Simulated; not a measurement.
**CuRe3 (element-swapped structure): how the settings move a single-point run**

Question: which choices in the input matter for CuRe3 (element-swapped structure)?

Computed with an electronic-structure code (reference: DFT PBE, plane waves, PAW, scalar-relativistic, no spin polarisation, unless a step's input says otherwise).

**1. The system as given**

Symmetry: Pm-3n, No. 223, cubic system. The conventional cell has a = 4.749 Å, b = 4.749 Å, c = 4.749 Å, α = 90.00°, β = 90.00°, γ = 90.00°. Cu (site symmetry m-3) is surrounded by 12 Re at 2.65 Å. Re (site symmetry -4m2) is surrounded by 2 Re at 2.37 Å and 4 Cu at 2.65 Å.

Coordinates:

```cif
data_structure
_symmetry_space_group_name_H-M 'P 1'
_symmetry_Int_Tables_number 1
_cell_length_a 4.7488
_cell_length_b 4.7488
_cell_length_c 4.7488
_cell_angle_alpha 90.000
_cell_angle_beta 90.000
_cell_angle_gamma 90.000
_cell_volume 107.09
loop_
_atom_site_label
_atom_site_type_symbol
_atom_site_fract_x
_atom_site_fract_y
_atom_site_fract_z
_atom_site_occupancy
Cu1 Cu 0.00000 0.00000 0.00000 1
Cu2 Cu 0.50000 0.50000 0.50000 1
Re1 Re 0.25000 0.00000 0.50000 1
Re2 Re 0.50000 0.75000 0.00000 1
Re3 Re 0.75000 0.00000 0.50000 1
Re4 Re 0.50000 0.25000 0.00000 1
Re5 Re 0.00000 0.50000 0.75000 1
Re6 Re 0.00000 0.50000 0.25000 1
```

**2. Baseline**

The input, input.yaml:

```yaml
crystal:
  lattice:
    - [4.74877, 0.0, 0.0]
    - [0.0, 4.74877, 0.0]
    - [0.0, 0.0, 4.74877]
  atoms:
    - { symbol: Cu, position: [0.0, 0.0, 0.0] }
    - { symbol: Cu, position: [0.5, 0.5, 0.5] }
    - { symbol: Re, position: [0.25, 0.0, 0.5] }
    - { symbol: Re, position: [0.5, 0.75, 0.0] }
    - { symbol: Re, position: [0.75, 0.0, 0.5] }
    - { symbol: Re, position: [0.5, 0.25, 0.0] }
    - { symbol: Re, position: [0.0, 0.5, 0.75] }
    - { symbol: Re, position: [0.0, 0.5, 0.25] }
  symmetry: { tolerance: 0.0003 }
kpoints:
  mp_grid: { grid: [4, 4, 4], shift: [0, 0, 0] }
magnetization:
  spin_polarized: false
scf:
  occupations: { method: fermi_dirac }
hamiltonian:
  pseudopotentials: { kind: paw }
  xc: pbe
basis:
  ecutwfc: 420
output:
  forces: true
  stress: true
  eigenvalues: true
```

Launch:

```
$ dft run input.yaml --threads 1 --pin off --max-ram 2560MiB --backend cpu --events-out ev --progress --plain --runs-dir out
```

What it wrote, cut to the lines that bear on the results:

```text
Warning: RAYON_NUM_THREADS=1 ignored (pool sized by the plan → 1); use --threads N
[...]
Pseudopotentials: kind: paw
Pseudopotential: Cu, paw, valence charge 19, recommended cutoff 420 eV (normal), Cu.paw
Pseudopotential: Re, paw, valence charge 15, recommended cutoff 420 eV (normal), Re.paw
Functional definition: PBE
[...]
Crystal: 8 atoms, lattice volume = 107.089 Å³
Basis set: ecut = 420 eV, 2103 PW (Γ), exchange–correlation on 64×64×64 points (8 copies of the dense FFT grid, shifted against one another)
Bands: 77, of which v1, the nominal top of the filled ones, is band 64 counted from 1 (63 counted from 0)
Symmetry: 48 space group operations
Space group: Pm-3n (ITA 223), of the structure as read, at distance tolerance 1.4e-3 Å
k-points: 10 of 64
[...]
SCF iter   1: F=—  HF=-78456.519022 eV  |F-HF|=—  |Δ(HF+E_count)|=         —  Δρ=1.59e-2  dr2=1.70e-1  ethr=1.77e-3  ⟨swp⟩=5.1  Hψ=2478  notcnv=0
[...]
SCF iter   8: F=-78456.481498 eV  HF=-78456.481498 eV  |F-HF|=1.64e-8  |Δ(HF+E_count)|=   4.26e-8  Δρ=3.01e-6  dr2=1.19e-8  ethr=7.81e-11  ⟨swp⟩=2.7  Hψ=2553  notcnv=0
[...]
SCF converged after 8 iterations
Free energy (F): -78456.481498 eV
[...]
E sigma→0 (E₀):  -78456.389023 eV
Entropy (-TS):   -0.184950 eV (-23.119 meV/atom)
Fermi energy:    24.280352 eV
[...]
--- Forces (eV/Å), atoms counted from 1 ---
  atom   1  Cu     0.00000000    -0.00000000     0.00000000
  atom   2  Cu     0.00000000     0.00000000     0.00000000
  atom   3  Re     0.00000000     0.00000000     0.00000000
  atom   4  Re    -0.00000000    -0.00000000     0.00000000
  atom   5  Re     0.00000000    -0.00000000     0.00000000
  atom   6  Re     0.00000000     0.00000000     0.00000000
  atom   7  Re     0.00000000     0.00000000     0.00000000
  atom   8  Re     0.00000000     0.00000000     0.00000000
[...]
--- Stress (GPa, compression-positive) ---
       23.574196       0.000000       0.000000
        0.000000      23.574196       0.000000
        0.000000       0.000000      23.574196
  P = ⅓ Tr σ = 23.5742 GPa (235.742 kbar)
--- Band table (eV; the first three rows and the last of 10) ---
[...]
```

It took 5.5 s on 1 thread of Arm Neoverse V1, shared host; peak memory 0.4 GiB.

**3. Changing settings: pseudopotentials.kind nc**

input.yaml, as its differences from that of step 2:

```diff
@@ -22,3 +22,3 @@
 hamiltonian:
-  pseudopotentials: { kind: paw }
+  pseudopotentials: { kind: nc }
   xc: pbe
```

Launch:

```
$ dft run input.yaml --threads 1 --pin off --max-ram 2560MiB --backend cpu --events-out ev --progress --plain --runs-dir out
```

What it wrote, cut to the lines that bear on the results:

```text
Warning: basis.ecutwfc = 420 eV is below the records' recommended 1251.723767 eV, and the density's cutoff is lower with it unless basis.ecutrho_ratio is high enough to keep the records' density cutoff: compare with a run at a higher cutoff
Warning: RAYON_NUM_THREADS=1 ignored (pool sized by the plan → 1); use --threads N
[...]
Pseudopotentials: kind: nc
Pseudopotential: Cu, nc, valence charge 19, recommended cutoff 1251.723767 eV (normal), Cu.nc.paw
Pseudopotential: Re, nc, valence charge 15, recommended cutoff 979.609905 eV (normal), Re.nc.paw
Functional definition: PBE
[...]
Crystal: 8 atoms, lattice volume = 107.089 Å³
Basis set: ecut = 420 eV, 2103 PW (Γ), exchange–correlation on 64×64×64 points (8 copies of the dense FFT grid, shifted against one another)
Bands: 77, of which v1, the nominal top of the filled ones, is band 64 counted from 1 (63 counted from 0)
Symmetry: 48 space group operations
Space group: Pm-3n (ITA 223), of the structure as read, at distance tolerance 1.4e-3 Å
k-points: 10 of 64
[...]
SCF iter  12: F=-24119.824415 eV  HF=-24119.824415 eV  |F-HF|=8.49e-9  |Δ(HF+E_count)|=   1.11e-7  Δρ=2.53e-6  dr2=9.33e-9  ethr=7.81e-11  ⟨swp⟩=3.9  Hψ=3103  notcnv=0
[...]
SCF converged after 12 iterations
Free energy (F): -24119.824415 eV
[...]
E sigma→0 (E₀):  -24119.733046 eV
Entropy (-TS):   -0.182740 eV (-22.842 meV/atom)
Fermi energy:    24.929623 eV
[...]
--- Forces (eV/Å), atoms counted from 1 ---
  atom   1  Cu     0.00000000    -0.00000000     0.00000000
  atom   2  Cu     0.00000000    -0.00000000     0.00000000
  atom   3  Re     0.00000000    -0.00000000     0.00000000
  atom   4  Re     0.00000000     0.00000000     0.00000000
  atom   5  Re     0.00000000     0.00000000     0.00000000
  atom   6  Re    -0.00000000     0.00000000     0.00000000
  atom   7  Re    -0.00000000     0.00000000    -0.00000000
  atom   8  Re     0.00000000     0.00000000     0.00000000
[...]
--- Stress (GPa, compression-positive) ---
       18.688032      -0.000000       0.000000
       -0.000000      18.688032       0.000000
        0.000000       0.000000      18.688032
  P = ⅓ Tr σ = 18.6880 GPa (186.880 kbar)
--- Band table (eV; the first three rows and the last of 10) ---
[...]
```

It took 8.7 s on 1 thread of Arm Neoverse V1, shared host; peak memory 0.31 GiB.

Total energies don't compare across a change of potentials; the pressure goes from 23.6 to 18.7 GPa. The cutoff is far under what these potentials recommend, so these values carry a basis error that can be large. Cost: 12 SCF cycles against 8, 8.7 s against 5.5 s.

**4. Changing settings: mp_grid.grid [5, 5, 5], xc_grid 3**

input.yaml, as its differences from that of step 2:

```diff
@@ -16,3 +16,3 @@
 kpoints:
-  mp_grid: { grid: [4, 4, 4], shift: [0, 0, 0] }
+  mp_grid: { grid: [5, 5, 5], shift: [0, 0, 0] }
 magnetization:
@@ -26,2 +26,3 @@
   ecutwfc: 420
+  xc_grid: 3
 output:
@@ -30 +31,5 @@
   eigenvalues: true
+  write_density: true
+  write_potential: true
+  elf: true
+  volumetric_format: npy
```

Launch:

```
$ dft run input.yaml --threads 1 --pin off --max-ram 2560MiB --backend cpu --events-out ev --progress --plain --runs-dir out
```

What it wrote, cut to the lines that bear on the results:

```text
Warning: RAYON_NUM_THREADS=1 ignored (pool sized by the plan → 1); use --threads N
[...]
Pseudopotentials: kind: paw
Pseudopotential: Cu, paw, valence charge 19, recommended cutoff 420 eV (normal), Cu.paw
Pseudopotential: Re, paw, valence charge 15, recommended cutoff 420 eV (normal), Re.paw
Functional definition: PBE
[...]
Crystal: 8 atoms, lattice volume = 107.089 Å³
Basis set: ecut = 420 eV, 2103 PW (Γ), exchange–correlation on 96×96×96 points (27 copies of the dense FFT grid, shifted against one another)
Bands: 77, of which v1, the nominal top of the filled ones, is band 64 counted from 1 (63 counted from 0)
Symmetry: 48 space group operations
Space group: Pm-3n (ITA 223), of the structure as read, at distance tolerance 1.4e-3 Å
k-points: 10 of 125
[...]
SCF iter   1: F=—  HF=-78456.268719 eV  |F-HF|=—  |Δ(HF+E_count)|=         —  Δρ=1.71e-2  dr2=2.80e-1  ethr=1.77e-3  ⟨swp⟩=5.1  Hψ=2472  notcnv=0
[...]
SCF converged after 8 iterations
Free energy (F): -78456.232786 eV
[...]
E sigma→0 (E₀):  -78456.142612 eV
Entropy (-TS):   -0.180348 eV (-22.544 meV/atom)
Fermi energy:    24.445939 eV
[...]
--- Forces (eV/Å), atoms counted from 1 ---
  atom   1  Cu     0.00000000    -0.00000000    -0.00000000
  atom   2  Cu     0.00000000    -0.00000000    -0.00000000
  atom   3  Re     0.00000000     0.00000000     0.00000000
  atom   4  Re    -0.00000000    -0.00000000     0.00000000
  atom   5  Re     0.00000000    -0.00000000     0.00000000
  atom   6  Re     0.00000000     0.00000000     0.00000000
  atom   7  Re    -0.00000000    -0.00000000     0.00000000
  atom   8  Re    -0.00000000    -0.00000000     0.00000000
[...]
--- Stress (GPa, compression-positive) ---
       22.495449      -0.000000       0.000000
        0.000000      22.495449       0.000000
        0.000000       0.000000      22.495449
  P = ⅓ Tr σ = 22.4954 GPa (224.954 kbar)
--- Band table (eV; the first three rows and the last of 10) ---
[...]
```

Wall time 7.2 s (1 thread of Arm Neoverse V1, shared host); peak memory 0.42 GiB.

Changing the k-point mesh and numerical grids moves the energy by +31.1 meV/atom, and the pressure goes from 23.6 to 22.5 GPa. Of the settings changed, the mesh is the one that moves energies this far.

**5. Variant: chi_scale 0.0, hubbard.sites [{species: Re, l: d, u_eff: 3.0}], hubbard.double_counting fll**

input.yaml, as its differences from that of step 2:

```diff
@@ -21,2 +21,3 @@
   occupations: { method: fermi_dirac }
+  initial_density: { chi_scale: 0.0 }
 hamiltonian:
@@ -24,2 +25,3 @@
   xc: pbe
+  hubbard: { sites: [{ species: Re, l: d, u_eff: 3.0 }], double_counting: fll }
 basis:
```

Launch:

```
$ dft run input.yaml --threads 1 --pin off --max-ram 2560MiB --backend cpu --events-out ev --progress --plain --runs-dir out
```

What it wrote, cut to the lines that bear on the results:

```text
Warning: RAYON_NUM_THREADS=1 ignored (pool sized by the plan → 1); use --threads N
Cu: projections on atomic orbitals take those of the free atom [Ne] 3s2 3p6 3d10 4s1, of charge +0.00 (hamiltonian.pseudopotentials.projection_atoms); the dataset's partial waves leave at most 2.0e-6 of an orbital's norm unspanned inside its sphere
Re: projections on atomic orbitals take those of the free atom [Kr 4d10 4f14] 5s2 5p6 5d5 6s2, of charge +0.00 (hamiltonian.pseudopotentials.projection_atoms); the dataset's partial waves leave at most 7.1e-5 of an orbital's norm unspanned inside its sphere
[...]
Pseudopotentials: kind: paw
Pseudopotential: Cu, paw, valence charge 19, recommended cutoff 420 eV (normal), Cu.paw
Pseudopotential: Re, paw, valence charge 15, recommended cutoff 420 eV (normal), Re.paw
Functional definition: PBE
[...]
Crystal: 8 atoms, lattice volume = 107.089 Å³
[...]
SCF converged after 11 iterations
Free energy (F): -78435.226584 eV
[...]
E sigma→0 (E₀):  -78435.126642 eV
Entropy (-TS):   -0.199883 eV (-24.985 meV/atom)
Fermi energy:    24.021933 eV
[...]
--- Forces (eV/Å), atoms counted from 1 ---
  atom   1  Cu     0.00000000    -0.00000000     0.00000000
  atom   2  Cu     0.00000000    -0.00000000     0.00000000
  atom   3  Re     0.00000000     0.00000000     0.00000000
  atom   4  Re    -0.00000000     0.00000000     0.00000000
  atom   5  Re     0.00000000    -0.00000000     0.00000000
  atom   6  Re     0.00000000    -0.00000000     0.00000000
  atom   7  Re    -0.00000000     0.00000000    -0.00000000
  atom   8  Re     0.00000000    -0.00000000    -0.00000000
[...]
--- Stress (GPa, compression-positive) ---
       22.109756       0.000000       0.000000
        0.000000      22.109756       0.000000
        0.000000       0.000000      22.109756
  P = ⅓ Tr σ = 22.1098 GPa (221.098 kbar)
--- Band table (eV; the first three rows and the last of 10) ---
[...]
Occupation matrices written to <dir>
```

It took 10 s on 1 thread of Arm Neoverse V1, shared host; peak memory 0.43 GiB.

Changing the start and Hubbard U moves the energy by +2.66 eV/atom, and the pressure goes from 23.6 to 22.1 GPa. The U term adds an energy of its own, so the shift says nothing about which run is better. Cost: 11 SCF cycles against 8, 10 s against 5.5 s.

(Continued in part 2 of 2.)
